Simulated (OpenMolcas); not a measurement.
# A workflow on C3H10Si (trimethylsilane), part 2 of 3

OpenMolcas 26.06. The steps go on from the part before.

### 5 The energy along one coordinate at SC-NEVPT2(2,2)/ANO-RCC-VDZP (DKH2, RICD fitting, pt2 variant SC-NEVPT2) (run 4)

Contents of step4.input:

```
* C3H10Si NEVPT2
>>> COPY $CurrDir/step2.RasOrb $Project.RasOrb
>>> ForEach K in (1, 2, 3, 4, 5, 6, 7, 8, 9)

&GATEWAY
 Coord=$CurrDir/point$K.xyz
 Basis=ANO-RCC-VDZP
 Group=NoSym
 RICD

&SEWARD

&RASSCF
 FileOrb=$Project.RasOrb
 Spin=1
 Nactel=2 0 0
 Inactive=20
 Ras2=2
 OrbListing=Nothing
 OrbAppear=Compact

&CASPT2
 SC-NEVPT2
 Frozen=8
>>> EndDo
```

Command:

```console
export MOLCAS_MEM=1860
pymolcas step4.input > step4.log
```

The program printed:

```text
--- Start Module: gateway ---

                                              &GATEWAY

                       available to each process: 1.9 GB of memory, 1 thread

++    Symmetry information:
      ---------------------

                    Character Table for C1

                             E
                    a        1  x, y, xy, Rz, z, xz, Ry, yz, Rx, I
--

++    Basis set information:
      ----------------------

      Basis set label: C.ANO-RCC...3S2P1D.

      Electronic valence basis set:
      ------------------
      Associated Effective Charge   6.000000 au
      Associated Actual Charge      6.000000 au
      Nuclear Model: Point charge

      Shell  nPrim  nBasis  Cartesian Spherical Contaminant
         s      14       3        X
         p       9       2        X
         d       4       1                 X

      Basis set label: SI.ANO-RCC...4S3P1D.

      Electronic valence basis set:
      ------------------
      Associated Effective Charge  14.000000 au
      Associated Actual Charge     14.000000 au
      Nuclear Model: Point charge

      Shell  nPrim  nBasis  Cartesian Spherical Contaminant
         s      17       4        X
         p      12       3        X
         d       5       1                 X

      Basis set label: C.ANO-RCC...3S2P1D.

      Electronic valence basis set:
      ------------------
      Associated Effective Charge   6.000000 au
      Associated Actual Charge      6.000000 au
      Nuclear Model: Point charge

      Shell  nPrim  nBasis  Cartesian Spherical Contaminant
         s      14       3        X
         p       9       2        X
         d       4       1                 X

      Basis set label: H.ANO-RCC...2S1P.

      Electronic valence basis set:
      ------------------
      Associated Effective Charge   1.000000 au
      Associated Actual Charge      1.000000 au
      Nuclear Model: Point charge

      Shell  nPrim  nBasis  Cartesian Spherical Contaminant
         s       8       2        X
         p       4       1        X
--

++    Molecular structure info:
      -------------------------

                    ************************************************
                    **** Cartesian Coordinates / bohr, angstrom ****
                    ************************************************

     Center  Label                x              y              z                     x              y              z
        1      C1              -1.691156       1.838212      -1.699795             -0.894921       0.972740      -0.899493
        2      SI2             -0.640239      -0.027590       0.659325             -0.338800      -0.014600       0.348900
        3      C3               2.342127       1.292762       2.036747              1.239400       0.684100       1.077800
[... 10 lines of this table left out ...]
       14      H14              0.551611      -4.560098       0.993996              0.291900      -2.413100       0.526000

                    ***************************************
                    *    InterNuclear Distances / bohr    *
                    ***************************************

               1 C1            2 SI2           3 C3            4 C4            5 H5            6 H6
    1 C1       0.000000
    2 SI2      3.186078        0.000000
    3 C3       5.525091        3.540498        0.000000
    4 C4       5.525079        3.540437        5.812412        0.000000
[... 9 lines of this table left out ...]
   14 H14      7.295539        4.698525        6.208804        2.065273        7.769545        8.946920

               7 H7            8 H8            9 H9           10 H10          11 H11          12 H12
    7 H7       0.000000
    8 H8       6.670000        0.000000
    9 H9       5.668967        6.930718        0.000000
   10 H10      7.805031        5.711351        3.339391        0.000000
   11 H11      6.556449        5.711332        3.339506        3.337996        0.000000
   12 H12      6.553930        5.711842        8.133283        8.099967        9.235478        0.000000
   13 H13      5.667677        6.930691        5.954851        6.801746        8.133013        3.339478
   14 H14      7.804151        5.711196        6.802987        5.897811        8.100170        3.337933

              13 H13          14 H14
   13 H13      0.000000
   14 H14      3.339415        0.000000

                    *******************************************
                    *    InterNuclear Distances / angstrom    *
                    *******************************************

               1 C1            2 SI2           3 C3            4 C4            5 H5            6 H6
    1 C1       0.000000
    2 SI2      1.686000        0.000000
    3 C3       2.923752        1.873551        0.000000
    4 C4       2.923746        1.873518        3.075796        0.000000
[... 9 lines of this table left out ...]
   14 H14      3.860633        2.486353        3.285557        1.092895        4.111466        4.734506

[... 162 lines left out ...]
                                         RASSCF iterations: Energy and convergence statistics
[... 22 lines left out ...]
      conf/sym  11     Coeff  Weight
[... 24 lines left out ...]
      Final state energy(ies):
[... 96 lines left out ...]
      Spin density orbitals for root   1 are written to the SPDORB.1 file
[... 93 lines left out ...]
      Reference energy:        -409.0776148478
[... 16 lines left out ...]
      Total energy:            -409.6231872696
[... 318 lines left out ...]
      Convergence after 10 iterations
[... 16 lines left out ...]
      Natural orbitals and occupation numbers for root  1
[... 23 lines left out ...]
::    RASSCF root number  1 Total energy:   -409.09992762
[... 105 lines left out ...]
 ###    WARNING: User changed nr of frozen orbitals.                         ###
[... 84 lines left out ...]
      Total energy:            -409.6432269688
[... 15 lines left out ...]
      Reference weight:           0.83523
[... 324 lines left out ...]
      Note: transformation to natural orbitals
[... 12 lines left out ...]
      *                                                    Final results                                                     *
[... 20 lines left out ...]
      Von Neumann Entropy (Root   1) =  0.09524
[... 150 lines left out ...]
      Imaginary shift                            0.00
[... 40 lines left out ...]
      Reference weight:           0.83420
[... 27 lines left out ...]
::    SC-NEVPT2 Root  1     Total energy:   -409.63633185
[... 313 lines left out ...]
      printout of CI-coefficients larger than  0.05 for root  1
[... 12 lines left out ...]
++    Final optimization conditions:
[... 51 lines left out ...]
      Dipole Moment (debye):
[... 134 lines left out ...]
 Compute H0 matrices for state    1
[... 29 lines left out ...]
  FINAL SC-NEVPT2 RESULT:
[... 244 lines left out ...]
      Nuclear repulsion energy =  160.93699000
[... 90 lines left out ...]
      energy=    -409.028756
[... 15 lines left out ...]
      RASSCF energy for state  1                   -409.02875553
[... 105 lines left out ...]
      Natural orbitals for root   1 are written to the RASORB.1 file
[... 92 lines left out ...]
  FINAL PC-NEVPT2 RESULT:
[... 15 lines left out ...]
      Reference energy:        -409.0287555333
[... 312 lines left out ...]
                                         RASSCF iterations: Energy and convergence statistics
[... 22 lines left out ...]
      conf/sym  11     Coeff  Weight
[... 24 lines left out ...]
      Final state energy(ies):
[... 96 lines left out ...]
      Spin density orbitals for root   1 are written to the SPDORB.1 file
[... 93 lines left out ...]
      Reference energy:        -408.9925959445
[... 16 lines left out ...]
      Total energy:            -409.5226885162
[... 318 lines left out ...]
      Convergence after  9 iterations
[... 16 lines left out ...]
      Natural orbitals and occupation numbers for root  1
[... 23 lines left out ...]
::    RASSCF root number  1 Total energy:   -408.97181303
[... 105 lines left out ...]
 ###    WARNING: User changed nr of frozen orbitals.                         ###
[... 84 lines left out ...]
      Total energy:            -409.4973690649
[... 15 lines left out ...]
      Reference weight:           0.83545
[... 324 lines left out ...]
      Note: transformation to natural orbitals
[... 12 lines left out ...]
      *                                                    Final results                                                     *
[... 20 lines left out ...]
      Von Neumann Entropy (Root   1) =  0.97272
[... 150 lines left out ...]
      Imaginary shift                            0.00
[... 40 lines left out ...]
      Reference weight:           0.83629
[... 27 lines left out ...]
::    SC-NEVPT2 Root  1     Total energy:   -409.48759994
[... 315 lines left out ...]
      printout of CI-coefficients larger than  0.05 for root  1
[... 12 lines left out ...]
++    Final optimization conditions:
[... 51 lines left out ...]
      Dipole Moment (debye):
[... 11 lines left out ...]
      LoProp population analysis for root number:  1
      -----------------------------------------------

++    LoProp analysis:
      ----------------

++    Static properties:
      ------------------

      LoProp Charges per center

                   C1       SI2      C3       C4       H5       H6       H7       H8       H9       H10
      Nuclear      6.0000  14.0000   6.0000   6.0000   1.0000   1.0000   1.0000   1.0000   1.0000   1.0000
      Electronic  -6.3044 -13.3909  -6.5463  -6.5463  -0.8984  -0.8984  -0.8990  -1.1458  -0.8963  -0.8970

      Total       -0.3044   0.6091  -0.5463  -0.5463   0.1016   0.1016   0.1010  -0.1458   0.1037   0.1030

                   H11      H12      H13      H14
      Nuclear      1.0000   1.0000   1.0000   1.0000
      Electronic  -0.8918  -0.8918  -0.8963  -0.8970

      Total        0.1082   0.1082   0.1037   0.1030
--

      Natural Bond Order analysis for root number:  1

++    Natural Bond Order analysis
      ---------------------------
      Based on LoProp computed density
      -------------------------------------------------------------------------------------
      Atom A       Atom B       Bond Order
      -------------------------------------------------------------------------------------
      NBO located      0.996 non-bonded electrons on atom C1
      NBO located      1.000 non-bonded electrons on atom SI2
      NBO located      1.000 non-bonded electrons on atom SI2
      NBO located      0.999 non-bonded electrons on atom SI2
      NBO located      0.999 non-bonded electrons on atom SI2
      NBO located      0.999 non-bonded electrons on atom SI2
      NBO located      0.997 non-bonded electrons on atom C3
      NBO located      0.997 non-bonded electrons on atom C4
      The remaining   17.576 electrons are to be considered as diffuse
--

--

      Average orbitals are written to the RASORB file
      Natural orbitals for root   1 are written to the RASORB.1 file
      Spin density orbitals for root   1 are written to the SPDORB.1 file

--- Stop Module: rasscf /rc=_RC_ALL_IS_WELL_ ---
--- Module rasscf spent 3 seconds ---

--- Start Module: caspt2 ---

                                              &CASPT2

                       available to each process: 1.9 GB of memory, 1 thread

 ###############################################################################
 ###    WARNING: User changed nr of frozen orbitals.                         ###
 ###############################################################################

++    Wave function specifications:
      -----------------------------

      Number of closed shell electrons          24
      Number of electrons in active shells       2
      Max number of holes in RAS1 space          0
      Max number of electrons in RAS3 space      0
      Number of inactive orbitals               12
      Number of active orbitals                  2
      Number of secondary orbitals              88
      Spin quantum number                      0.0
      State symmetry                             1
      Number of CSFs                             3
      Number of CASSCF root(s) available         1
      NEVPT2 state passed to geometry opt.       1
      A file JOBMIX will be created
      This is a CASSCF or RASSCF reference function
--

++    Orbital specifications:
      -----------------------

      Symmetry species                           1
                                                 a
      Frozen orbitals                            8
      Inactive orbitals                         12
      Active orbitals                            2
      Secondary orbitals                        88
      Deleted orbitals                           0
      Number of basis functions                110
--

++    NEVPT2 specifications:
      ----------------------

      Type of calculation                        SS-NEVPT2
      Internal contraction for energies          partially and strongly contracted
                                                 (PC-NEVPT2 and SC-NEVPT2)
      Denominator threshold for SC-NEVPT2        1.00E-09
      Fock operator                              state-specific
      0th-order Hamiltonian                      DYALL
      IPEA shift                                 0.00
      Real shift                                 0.00
      Imaginary shift                            0.00
      The input orbitals will be transformed to quasi-canonical
--

--------------------------------------------------------------------------------
 Estimated memory requirements:
  POLY3 :                   250070
  RHS:                      902512
  SIGMA :                   860896
  PRPCTL:                        0
 Available workspace:    232481112

++ NEVPT2 computation for group   1

********************************************************************************
 Multi-State initialization phase begins for group   1
--------------------------------------------------------------------------------
********************************************************************************
 Compute H0 matrices for state    1
--------------------------------------------------------------------------------
--------------------------------------------------------------------------------
 H0 matrices have been computed.

********************************************************************************
  NEVPT2 EQUATION SOLUTION
--------------------------------------------------------------------------------

  Total nr of NEVPT2 parameters:
   Before reduction:      794420
   After  reduction:      777714

 Variance of |WF0>:       1.6012738866
-----------------------------------------------------------------------------------------------------------------------------

  FINAL PC-NEVPT2 RESULT:

      Reference energy:        -408.9633120391
      E2 (Non-variational):      -0.5224238133
      E2 (Variational):          -0.5224238133
      Total energy:            -409.4857358524
      Residual norm:              0.0000000000
      Reference weight:           0.83654

      Contributions to the PC-NEVPT2 correlation energy
      Active & Virtual Only:         -0.0000155228
      One Inactive Excited:          -0.0541288568
      Two Inactive Excited:          -0.4682794337

  FINAL SC-NEVPT2 RESULT:

      Reference energy:        -408.9633120391
      E2 (Non-variational):      -0.5224178780
      E2 (Variational):          -0.5224178780
      Total energy:            -409.4857299171
      Residual norm:              0.0000000000
      Reference weight:           0.83655

      Contributions to the SC-NEVPT2 correlation energy
      Active & Virtual only:         -0.0000155650
      One Inactive Excited:          -0.0541229373
      Two Inactive Excited:          -0.4682793757

   (Skip denominator check etc. with SC-NEVPT2 wavefunction)

   (Skipping property calculation,
    use PROP keyword to activate)
--

  Total SC-NEVPT2 energies:
::    SC-NEVPT2 Root  1     Total energy:   -409.48572992

  A NEW JOBIPH FILE NAMED 'JOBMIX' IS PREPARED.
********************************************************************************
--- Stop Module: caspt2 /rc=_RC_ALL_IS_WELL_ ---

>>> END FOREACH

.##################.
.# Happy landing! #.
.##################.

    Timing: Wall=77.82 User=72.18 System=5.26
```

It took 78 s on 1 thread of Intel Xeon 6975P-C (Granite Rapids), shared host; peak memory 0.09 GiB.

The scan, from its lowest point:

```csv
Si2–C1 (Å),energy (kJ/mol)
1.686,52.4
1.874,0.0
2.061,17.9
2.342,93.7
2.717,207.7
3.185,316.3
3.747,383.0
4.497,408.4
5.621,413.3
```

[end of part 2 of 3]
